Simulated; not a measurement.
Run this with the program, Python API and show what comes out.

`ch6al2si.xyz`
```text
10

Al   -0.20370    1.80200    0.31480
C     0.62610    0.06280    0.41830
Al   -0.64280   -1.39900    0.80520
Si    0.63180   -0.85050   -1.20370
H    -0.90840    2.30410   -1.09330
H    -0.58870    2.66270    1.64160
H     1.64660    0.00910    0.92000
H    -1.54680   -2.23560    1.74630
H    -0.46250   -0.46670   -2.14370
H     1.53150   -1.94000   -1.40250
```

Script `ch6al2si.py`:
```python
'''Minimum-energy structure of CH6Al2Si.'''

import warnings

import dft
import numpy as np


def main() -> None:
    warnings.simplefilter('ignore', dft.DeckWarning)

    geometry = dft.Crystal.molecule_from_extxyz('ch6al2si.xyz')

    job = geometry.calculation()
    job = job.basis(gaussian='def2-SVP').functional('HF')
    symbols = [site.symbol for site in geometry.cartesian_sites]
    start = np.array([site.position_ang for site in geometry.cartesian_sites], dtype=float)
    def progress(event):
        if event['event'] == 'relax_step':
            row = event['data']
            print(f'step {row["step"]:3d}  E = {row["lagrangian_ev"]:.6f} eV  max force {row["allowed_force_max_ev_ang"]:.4f} eV/A')


    r = job.relax(force_tolerance=0.02).session().plan().execute(on_event=progress).report
    end = np.array(r['positions_ang'])

    print(f'E = {r["free_energy_ev"]:.6f} eV = {r["free_energy_ev"] / 27.211386246:.7f} Ha')
    print('converged:', r['converged'], ' doubts:', r['published_state_doubts'] or 'none')

    print('final positions (A) and the move of each atom')
    for symbol, xyz, old in zip(symbols, end, start):
        print(f'{symbol:2s} {xyz[0]:10.5f} {xyz[1]:10.5f} {xyz[2]:10.5f}   {np.linalg.norm(xyz - old):7.4f}')
    with open('ch6al2si_opt.xyz', 'w') as handle:
        handle.write(f'{len(symbols)}\nrelaxed CH6Al2Si\n')
        handle.writelines(f'{s:2s} {x:11.6f} {y:11.6f} {z:11.6f}\n' for s, (x, y, z) in zip(symbols, end))


if __name__ == '__main__':
    main()
```

Output of `python ch6al2si.py`:
```text
step   1  E = -22143.094405 eV  max force 2.7681 eV/A
step   2  E = -22143.969962 eV  max force 0.9205 eV/A
step   3  E = -22144.191877 eV  max force 1.4574 eV/A
step   4  E = -22144.298990 eV  max force 0.6370 eV/A
step   5  E = -22144.345642 eV  max force 0.1525 eV/A
step   6  E = -22144.365290 eV  max force 0.1651 eV/A
step   7  E = -22144.379398 eV  max force 0.2611 eV/A
step   8  E = -22144.378674 eV  max force 0.3300 eV/A
step   9  E = -22144.388543 eV  max force 0.1471 eV/A
step  10  E = -22144.394445 eV  max force 0.0685 eV/A
step  11  E = -22144.399514 eV  max force 0.0778 eV/A
step  12  E = -22144.401516 eV  max force 0.1637 eV/A
step  13  E = -22144.403720 eV  max force 0.0915 eV/A
step  14  E = -22144.404868 eV  max force 0.0694 eV/A
step  15  E = -22144.406542 eV  max force 0.0546 eV/A
step  16  E = -22144.406652 eV  max force 0.0579 eV/A
step  17  E = -22144.407236 eV  max force 0.0403 eV/A
step  18  E = -22144.407360 eV  max force 0.0231 eV/A
step  19  E = -22144.407442 eV  max force 0.0134 eV/A
E = -22144.407442 eV = -813.7919635 Ha
converged: True  doubts: none
final positions (A) and the move of each atom
Al   -0.32001    1.76789    0.36818    0.1324
C     0.43418   -0.01017    0.44858    0.2075
Al   -0.79746   -1.51771    0.67898    0.2323
Si    0.51240   -1.06646   -1.17912    0.2480
H    -1.68522    2.01242   -0.40738    1.0766
H     0.36524    2.98667    1.10926    1.1394
H     1.35576    0.06295    1.03678    0.3180
H    -1.73811   -2.16865    1.75260    0.2028
H     0.14602   -0.36188   -2.43123    0.6811
H     1.81030   -1.75617   -1.37365    0.3352
```

`ch6al2si_opt.xyz`, as written:
```text
10
relaxed CH6Al2Si
Al   -0.320009    1.767885    0.368176
C     0.434181   -0.010172    0.448579
Al   -0.797458   -1.517705    0.678984
Si    0.512396   -1.066459   -1.179122
H    -1.685221    2.012420   -0.407376
H     0.365242    2.986667    1.109260
H     1.355759    0.062952    1.036784
H    -1.738109   -2.168646    1.752597
H     0.146021   -0.361876   -2.431232
H     1.810297   -1.756165   -1.373650
```

Caveats:
- Total energies depend on the basis set; only differences at equal settings carry meaning.
- The end point is the stationary point reached from this start; no frequency run checks that it is a minimum, and the basis set is modest.
- Hardware and time: 24 s on 1 thread of Intel(R) Xeon(R) 6975P-C (Granite Rapids) (shared host), peak memory 0.26 GiB.

(Lines on the test bed's own set-up are left out of the output.)
